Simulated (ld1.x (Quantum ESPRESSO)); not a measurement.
# Pseudopotential generation for Ga: TM, PBE

Task: generate the file, and judge it by its errors in other configurations, its logarithmic derivatives, its ghosts and its cutoff.

Method: ld1.x (Quantum ESPRESSO) 7.5, PBE, scalar-relativistic.

### 1 Starting point

The settings as typed:

- element: gallium (Ga, Z = 31)
- type: norm-conserving Troullier–Martins (Kleinman–Bylander form)
- frozen core: [Ar]
- valence charge: 13
- reference configuration: 3d10 4s2 4p1
- partial waves: 4s (bound): rc 1.90 bohr; 4p (bound): rc 2.35 bohr; 3d (bound): rc 0.70 bohr
- local potential: the d channel
- core correction: not asked for

An earlier all-electron run gives the scale for the radii.

All-electron outer shells of the reference configuration (PBE, scalar-relativistic, ld1.x):

| shell | level (eV) | outermost node (bohr) | outermost maximum (bohr) |
| --- | --- | --- | --- |
| 3s | -148.13 | 0.27 | 0.56 |
| 3p | -98.86 | 0.24 | 0.56 |
| 3d | -19.15 | – | 0.53 |
| 4s | -8.95 | 0.81 | 1.90 |
| 4p | -2.58 | 0.87 | 2.53 |

### 2 Generation

File Ga.in:

```
 &input
   title='Ga', zed=31., rel=1, dft='PBE', iswitch=3,
   config='[Ar] 3d10 4s2 4p1',
   nld=3, rlderiv=2.55, eminld=-3.0, emaxld=5.0, deld=0.02
 /
 &inputp
   pseudotype=2, tm=.true., lloc=2,
   nlcc=.false.,
   file_pseudopw='Ga.UPF', file_wfcaegen='ae.wfc', file_wfcncgen='nc.wfc', file_beta='beta', file_chi='chi'
 /
3
4S  1  0   2.00   0.00  1.90  1.90  0.0
4P  2  1   1.00   0.00  2.35  2.35  0.0
3D  3  2  10.00   0.00  0.70  0.70  0.0
 &test
   configts(1)='3d10 4s2 4p1'
 /
```

Launch:

```
ld1.x < Ga.in > Ga.out
```

What the program wrote to Ga.out (without the banner and most projector matrices):

```text
     Program LD1 v.7.5
     --------------------------- All-electron run ----------------------------

     Ga
     scalar relativistic calculation

     atomic number is 31.00
     dft =PBE   lsd =0 sic =0 latt =0  beta=0.20 tr2=1.0E-14
     Exchange-correlation= PBE
                           (   1   4   3   4   0   0   0)
     mesh =1205 r(mesh) = 101.09016 a.u. xmin = -7.00 dx = 0.01250
     1 Ry =  13.60569312 eV, c = 137.03599908

     n l     nl                  e(Ry)          e(Ha)          e(eV)
     1 0     1S 1( 2.00)      -751.8885      -375.9443    -10229.9645
     2 0     2S 1( 2.00)       -92.7792       -46.3896     -1262.3250
     2 1     2P 1( 6.00)       -80.7630       -40.3815     -1098.8366
     3 0     3S 1( 2.00)       -10.8870        -5.4435      -148.1258
     3 1     3P 1( 6.00)        -7.2660        -3.6330       -98.8592
     3 2     3D 1(10.00)        -1.4078        -0.7039       -19.1544
     4 0     4S 1( 2.00)        -0.6577        -0.3288        -8.9483
     4 1     4P 1( 1.00)        -0.1896        -0.0948        -2.5791

     final scf error:  1.8E-15 reached in  28 iterations

     Etot =   -3887.879138 Ry,   -1943.939569 Ha,  -52897.290452 eV

     Ekin =    3953.977613 Ry,    1976.988806 Ha,   53796.606016 eV
     Encl =   -9369.232565 Ry,   -4684.616282 Ha, -127474.903072 eV
     Eh   =    1678.315257 Ry,     839.157629 Ha,   22834.642352 eV
     Exc  =    -150.939443 Ry,     -75.469722 Ha,   -2053.635748 eV

     normalization and overlap integrals

     s(1S/1S) =  1.000000  <r> =   0.0486  <r2> =    0.0032  r(max) =   0.0319
     s(2S/2S) =  1.000000  <r> =   0.2178  <r2> =    0.0560  r(max) =   0.1833
     s(2P/2P) =  1.000000  <r> =   0.1907  <r2> =    0.0446  r(max) =   0.1464
     s(3S/3S) =  1.000000  <r> =   0.6518  <r2> =    0.4906  r(max) =   0.5647
     s(3P/3P) =  1.000000  <r> =   0.6791  <r2> =    0.5442  r(max) =   0.5647
     s(3D/3D) =  1.000000  <r> =   0.8106  <r2> =    0.8629  r(max) =   0.5305
     s(4S/4S) =  1.000000  <r> =   2.3423  <r2> =    6.3902  r(max) =   1.8984
     s(4P/4P) =  1.000000  <r> =   3.4262  <r2> =   14.2371  r(max) =   2.5307

     ------------------------ End of All-electron run ------------------------

     --------------------- Generating NC pseudopotential ---------------------

      Generating local pot.: lloc=2, matching radius rcloc =   0.7000

      Wfc   4S  rcut= 1.898  Using Troullier-Martins method

      Wfc   4P  rcut= 2.377  Using Troullier-Martins method

     ------------------- End of pseudopotential generation -------------------

     [... the all-electron block is printed once more ...]


     Computing logarithmic derivative in   2.54666
     Computing logarithmic derivative in   2.54666
     Computing the partial wave expansion
     R is outside the sphere for l=    0 j= 0.00
     R is outside the sphere for l=    1 j= 0.00
       no projector for channel:   2

     ---------------------- Testing the pseudopotential ----------------------

     Ga
     scalar relativistic calculation

     atomic number is 31.00   valence charge is 13.00
     dft =PBE   lsd =0 sic =0 latt =0  beta=0.20 tr2=1.0E-14
     mesh =1205 r(mesh) = 101.09016 xmin = -7.00 dx = 0.01250

     n l     nl             e AE (Ry)        e PS (Ry)    De AE-PS (Ry)
     3 2     3D   1(10.00)       -1.40782       -1.40774       -0.00008
     1 0     4S   1( 2.00)       -0.65769       -0.65769        0.00000
     2 1     4P   1( 1.00)       -0.18956       -0.18956        0.00000

     eps = 5.4E-15  iter = 33

     Etot =   -3887.879138 Ry,   -1943.939569 Ha,  -52897.290452 eV
     Etotps =  -153.912746 Ry,     -76.956373 Ha,   -2094.089595 eV

     Ekin =     244.952603 Ry,     122.476302 Ha,    3332.749948 eV
     Encl =    -524.414158 Ry,    -262.207079 Ha,   -7135.018109 eV
     Ehrt =     144.516395 Ry,      72.258198 Ha,    1966.245722 eV
     Ecxc =     -20.685919 Ry,     -10.342960 Ha,    -281.446270 eV
     Epseu=       1.718333 Ry,       0.859167 Ha,      23.379114 eV

     ---------------------- End of pseudopotential test ----------------------
```

Wall time 4.2 s (1 thread, shared host). This counts the later configuration tests of the new file too.

Partial waves on a coarse radial grid (AE all-electron, PS pseudo):

| r (bohr) | 3d AE | 3d PS |
| --- | --- | --- |
| 0.118 | 0.2020 | 0.1027 |
| 0.235 | 0.6336 | 0.5464 |
| 0.353 | 0.9478 | 0.9805 |
| 0.470 | 1.0816 | 1.1114 |
| 0.588 | 1.0878 | 1.0901 |
| 0.705 | 1.0248 | 1.0248 |
| 0.822 | 0.9322 | 0.9322 |
| 0.940 | 0.8306 | 0.8306 |
| 1.058 | 0.7315 | 0.7315 |
| 1.175 | 0.6405 | 0.6405 |
| 1.292 | 0.5585 | 0.5585 |
| 1.410 | 0.4853 | 0.4853 |
| 1.528 | 0.4211 | 0.4211 |
| 1.645 | 0.3656 | 0.3656 |
| 1.763 | 0.3169 | 0.3169 |
| 1.880 | 0.2750 | 0.2750 |
| 1.998 | 0.2384 | 0.2384 |
| 2.115 | 0.2069 | 0.2069 |
| 2.232 | 0.1796 | 0.1796 |
| 2.350 | 0.1557 | 0.1557 |
| 2.468 | 0.1350 | 0.1350 |
| 2.585 | 0.1172 | 0.1172 |
| 2.702 | 0.1017 | 0.1017 |
| 2.820 | 0.0882 | 0.0882 |
| 2.938 | 0.0765 | 0.0765 |
| 3.055 | 0.0664 | 0.0664 |

### 3 Configuration tests

File Ga.test.in:

```
 &input
   title='Ga', zed=31., rel=1, dft='PBE', iswitch=2,
   config='[Ar] 3d10 4s2 4p1'
 /
 &test
   file_pseudo='Ga.UPF', nconf=8,
   configts(1)='3d10 4s2 4p1',
   configts(2)='3d10 4s2 4p0',
   configts(3)='3d10 4s1 4p0',
   configts(4)='3d10 4s0 4p0',
   configts(5)='3d9 4s2 4p2',
   configts(6)='3d10 4s2 4p1.3',
   configts(7)='3d9 4s2 4p1',
   configts(8)='3d10 4s2 4p0.5'
 /
```

Launch:

```
ld1.x < Ga.test.in > Ga.test.out
```

Ga.test.out, the pseudopotential blocks, each with the warnings that came before it:

```text
     ---------------------- Testing the pseudopotential ----------------------

     Ga
     scalar relativistic calculation

     atomic number is 31.00   valence charge is 13.00
     dft =PBE   lsd =0 sic =0 latt =0  beta=0.20 tr2=1.0E-14
     mesh =1205 r(mesh) = 101.09016 xmin = -7.00 dx = 0.01250

     n l     nl             e AE (Ry)        e PS (Ry)    De AE-PS (Ry)
     3 2     3D   1(10.00)       -1.40782       -1.40774       -0.00008
     1 0     4S   1( 2.00)       -0.65769       -0.65769        0.00000
     2 1     4P   1( 1.00)       -0.18956       -0.18956        0.00000

     eps = 8.6E-15  iter = 31

     Etot =   -3887.879138 Ry,   -1943.939569 Ha,  -52897.290452 eV
     Etotps =  -153.912746 Ry,     -76.956373 Ha,   -2094.089596 eV

     Ekin =     244.952603 Ry,     122.476302 Ha,    3332.749947 eV
     Encl =    -524.414158 Ry,    -262.207079 Ha,   -7135.018109 eV
     Ehrt =     144.516395 Ry,      72.258198 Ha,    1966.245723 eV
     Ecxc =     -20.685919 Ry,     -10.342960 Ha,    -281.446270 eV
     Epseu=       1.718333 Ry,       0.859167 Ha,      23.379114 eV

     ---------------------- End of pseudopotential test ----------------------

     ---------------------- Testing the pseudopotential ----------------------

     Ga
     [...]
     n l     nl             e AE (Ry)        e PS (Ry)    De AE-PS (Ry)
     3 2     3D   1(10.00)       -2.01549       -2.00967       -0.00582  !
     1 0     4S   1( 2.00)       -1.20034       -1.19961       -0.00074
     2 1     4P   1( 0.00)       -0.66647       -0.66604       -0.00044

     eps = 9.3E-15  iter = 33

     Etot =   -3887.461073 Ry,   -1943.730537 Ha,  -52891.602393 eV
     Etotps =  -153.494794 Ry,     -76.747397 Ha,   -2088.403060 eV
     dEtot_ae =       0.418065 Ry
     dEtot_ps =       0.417953 Ry,   Delta E=       0.000112 Ry

     [...]
     ---------------------- End of pseudopotential test ----------------------

     BEWARE! Errors in PS-KS equations
     Warning: n=1, l=0 expected 0 nodes, found 1
     Warning: n=2, l=1 expected 0 nodes, found 1
     Warning: n=3, l=2 expected 0 nodes, found 1
     ---------------------- Testing the pseudopotential ----------------------

     Ga
     [...]
     n l     nl             e AE (Ry)        e PS (Ry)    De AE-PS (Ry)
     3 2     3D   1(10.00)       -2.89274       -3.83303        0.94029  !
     1 0     4S   1( 1.00)       -1.91606       -1.97745        0.06139  !
     2 1     4P   1( 0.00)       -1.30377       -1.30377        0.00000

     eps = 5.0E-15  iter = 75

     Etot =   -3885.908206 Ry,   -1942.954103 Ha,  -52870.474558 eV
     Etotps =  -151.626856 Ry,     -75.813428 Ha,   -2062.988471 eV
     dEtot_ae =       1.970932 Ry
     dEtot_ps =       2.285890 Ry,   Delta E=      -0.314959 Ry

     [...]
     ---------------------- End of pseudopotential test ----------------------

     ---------------------- Testing the pseudopotential ----------------------

     Ga
     [...]
     n l     nl             e AE (Ry)        e PS (Ry)    De AE-PS (Ry)
     3 2     3D   1(10.00)       -3.85756       -3.83303       -0.02454  !
     1 0     4S   1( 0.00)       -2.68834       -2.68834        0.00000
     2 1     4P   1( 0.00)       -1.99942       -1.99942        0.00000

     eps = 3.2E-15  iter = 14

     Etot =   -3883.609747 Ry,   -1941.804873 Ha,  -52839.202424 eV
     Etotps =  -149.649410 Ry,     -74.824705 Ha,   -2036.083951 eV
     dEtot_ae =       4.269391 Ry
     dEtot_ps =       4.263336 Ry,   Delta E=       0.006055 Ry

     [...]
     ---------------------- End of pseudopotential test ----------------------

     BEWARE! Errors in PS-KS equations
     ---------------------- Testing the pseudopotential ----------------------

     Ga
     [...]
     n l     nl             e AE (Ry)        e PS (Ry)    De AE-PS (Ry)
     3 2     3D   1( 9.00)       -2.06260       -2.79851        0.73591  !
     1 0     4S   1( 2.00)       -0.83426       -0.83426        0.00000
     2 1     4P   1( 2.00)       -0.28571       -0.36757        0.08186  !

     eps = 2.3E-16  iter = 12

     Etot =   -3886.386008 Ry,   -1943.193004 Ha,  -52876.975387 eV
     Etotps =   -27.590242 Ry,     -13.795121 Ha,    -375.384368 eV
     dEtot_ae =       1.493130 Ry
     dEtot_ps =     126.322504 Ry,   Delta E=    -124.829374 Ry

     [...]
     ---------------------- End of pseudopotential test ----------------------

     ---------------------- Testing the pseudopotential ----------------------

     Ga
     [...]
     n l     nl             e AE (Ry)        e PS (Ry)    De AE-PS (Ry)
     3 2     3D   1(10.00)       -1.26683       -1.26738        0.00055
     1 0     4S   1( 2.00)       -0.52577       -0.52583        0.00007
     2 1     4P   1( 1.30)       -0.07511       -0.07514        0.00003

     eps = 6.9E-15  iter = 41

     Etot =   -3887.918382 Ry,   -1943.959191 Ha,  -52897.824394 eV
     Etotps =  -153.951999 Ry,     -76.975999 Ha,   -2094.623650 eV
     dEtot_ae =      -0.039244 Ry
     dEtot_ps =      -0.039252 Ry,   Delta E=       0.000008 Ry

     [...]
     ---------------------- End of pseudopotential test ----------------------

     BEWARE! Errors in PS-KS equations
     ---------------------- Testing the pseudopotential ----------------------

     Ga
     [...]
     n l     nl             e AE (Ry)        e PS (Ry)    De AE-PS (Ry)
     3 2     3D   1( 9.00)       -2.71320       -5.56817        2.85497  !
     1 0     4S   1( 2.00)       -1.42025       -1.42025        0.00000
     2 1     4P   1( 1.00)       -0.81681       -0.81681        0.00000

     eps = 1.5E-15  iter = 27

     Etot =   -3885.843536 Ry,   -1942.921768 Ha,  -52869.594673 eV
     Etotps =  -148.624291 Ry,     -74.312145 Ha,   -2022.136490 eV
     dEtot_ae =       2.035602 Ry
     dEtot_ps =       5.288456 Ry,   Delta E=      -3.252853 Ry

     [...]
     ---------------------- End of pseudopotential test ----------------------

     ---------------------- Testing the pseudopotential ----------------------

     Ga
     [...]
     n l     nl             e AE (Ry)        e PS (Ry)    De AE-PS (Ry)
     3 2     3D   1(10.00)       -1.68964       -1.68745       -0.00220
     1 0     4S   1( 2.00)       -0.91338       -0.91313       -0.00025
     2 1     4P   1( 0.50)       -0.41320       -0.41307       -0.00014

     eps = 5.4E-15  iter = 48

     Etot =   -3887.729917 Ry,   -1943.864958 Ha,  -52895.260192 eV
     Etotps =  -153.763538 Ry,     -76.881769 Ha,   -2092.059508 eV
     dEtot_ae =       0.149221 Ry
     dEtot_ps =       0.149209 Ry,   Delta E=       0.000013 Ry

     [...]
     ---------------------- End of pseudopotential test ----------------------
```

3 tests gave no usable energy difference (3d10 4s1 4p0; 3d9 4s2 4p2; 3d9 4s2 4p1).

The tests as a table, with energies relative to 3d10 4s2 4p1.

```tsv
valence configuration	charge	ΔE all-electron (eV)	error AE − PS (meV)
3d10 4s2 4p0	+1	5.688	+1.5
3d10 4s0 4p0	+3	58.088	+82
3d10 4s2 4p1.3	-0.3	-0.534	+0.1
3d10 4s2 4p0.5	+0.5	2.030	+0.2
```

### 4 Logarithmic derivatives

Taken from the files of the generation run. The phase is arctan(r·u′/u) with u = r·R, unwrapped, with energies in Ry. A pole is an energy at which the radial function vanishes at the test radius. The pseudo phase is shifted by a multiple of π to meet the all-electron one at the reference energy. Levels narrower than the energy grid can be missing from the poles. The last column is the largest difference on the grid between −1 and +1 Ry.

| channel | radius (bohr) | reference (Ry) | poles AE | poles PS | window around the reference with phases within 0.05 rad (Ry) | largest difference near zero (rad) |
| --- | --- | --- | --- | --- | --- | --- |
| s | 2.55 | -0.66 | 0.59 | 0.34, 0.98 | below 0.3 | 3.057 |
| p | 2.55 | -0.19 | 1.72 | 1.63 | below 2.8 | 0.006 |
| d | 2.55 | -1.41 | -1.37, 3.74 | -1.37, 3.75 | the whole range | 0.002 |

Phases (rad) along the scan:

```csv
E (Ry),s AE,s PS,p AE,p PS
-3.00,1.285,1.284,1.317,1.316
-2.52,1.238,1.236,1.287,1.286
-2.04,1.157,1.155,1.244,1.243
-1.56,0.984,0.980,1.176,1.175
-1.08,0.422,0.416,1.051,1.049
-0.60,-0.883,-0.883,0.747,0.746
-0.12,-1.361,-1.370,-0.176,-0.176
0.36,-1.524,-1.580,-1.076,-1.080
0.84,-1.612,-4.669,-1.374,-1.381
1.32,-1.677,-4.772,-1.504,-1.514
1.80,-1.739,-4.833,-1.583,-1.598
2.28,-1.810,-4.892,-1.642,-1.668
2.76,-1.913,-4.963,-1.697,-1.744
3.24,-2.099,-5.068,-1.758,-1.857
3.72,-2.548,-5.262,-1.839,-2.117
4.20,-3.517,-5.733,-1.974,-3.171
4.68,-4.143,-6.692,-2.268,-4.238
```

### 5 Cutoff and ghost test in a Bessel basis

This step uses the generator's waves and projectors in a separate script. Basis: spherical Bessel functions vanishing at 20 bohr, q² up to the cutoff; potential fixed at the reference.

All-electron valence levels (Ry): 4s -0.6577, 4p -0.1896, 3d -1.4078. The lowest levels of each channel (Ry) by cutoff; the last column sums, over occupied levels, occupation times the distance from the level at 400 Ry. A positive value at high cutoff is not a bound level.

```csv
cutoff (Ry),s #1,s #2,p #1,p #2,d #1,f #1,Σ f·Δε (mRy)
8,-1.0304,-0.5752,-0.1883,0.0242,0.0466,0.1018,14703.7
25,-21.7349,-0.6550,-0.1896,0.0241,0.0455,0.1018,14531.4
50,-42.8634,-0.6576,-7.0297,-0.1896,0.0422,0.1018,14493.8
100,-56.2899,-0.6577,-18.6600,-0.1896,-0.1571,0.1018,12500.1
180,-60.7005,-0.6577,-24.9291,-0.1896,-0.9715,0.1018,4356.1
400,-61.0943,-0.6577,-26.2486,-0.1896,-1.4071,0.1018,0.0
```

The sum stays within 10 mRy only somewhere over 300 Ry and within 1 mRy only somewhere over 300 Ry. The sum leaves out empty levels, which can need more. Ghost test: ghost states, bound below the all-electron valence or empty levels of the same l: s at -831.2 eV, p at -357.1 eV.

### 6 Summary of results

| quantity | value |
| --- | --- |
| cutoffs for 10 and 1 mRy, occupied levels | over 300 Ry and over 300 Ry |
| bound ghosts | s at -831.23 eV, p at -357.13 eV |
| largest test error (AE − PS) | +82 meV, for 3d10 4s0 4p0 (3 tests unsolved) |
| largest phase difference near zero energy, channels read | 3.057 rad |

A bound ghost (s, p) makes it unfit for use: electrons can fall into a state that the atom doesn't have. By total energies transferability is fair where solved: the largest error is 82 meV on 58.1 eV, for 3d10 4s0 4p0. That test lies far up in energy; among those under 40 eV, nearer to bonding, the largest error is 1.5 meV. Of the tests 3 gave no usable energy difference, which is a warning in itself. The potential is very hard: the looser tolerance needs over 300 Ry. The slowest occupied level is 3d: taken alone it needs over 300 Ry to come within 1 mRy, against 35 Ry for 4s. Near zero energy the largest phase difference among the channels read is 3.06 rad, in the s channel. A step near π is an extra or missing state, not a misfit of shape. All of this concerns the isolated atom, not yet a solid.
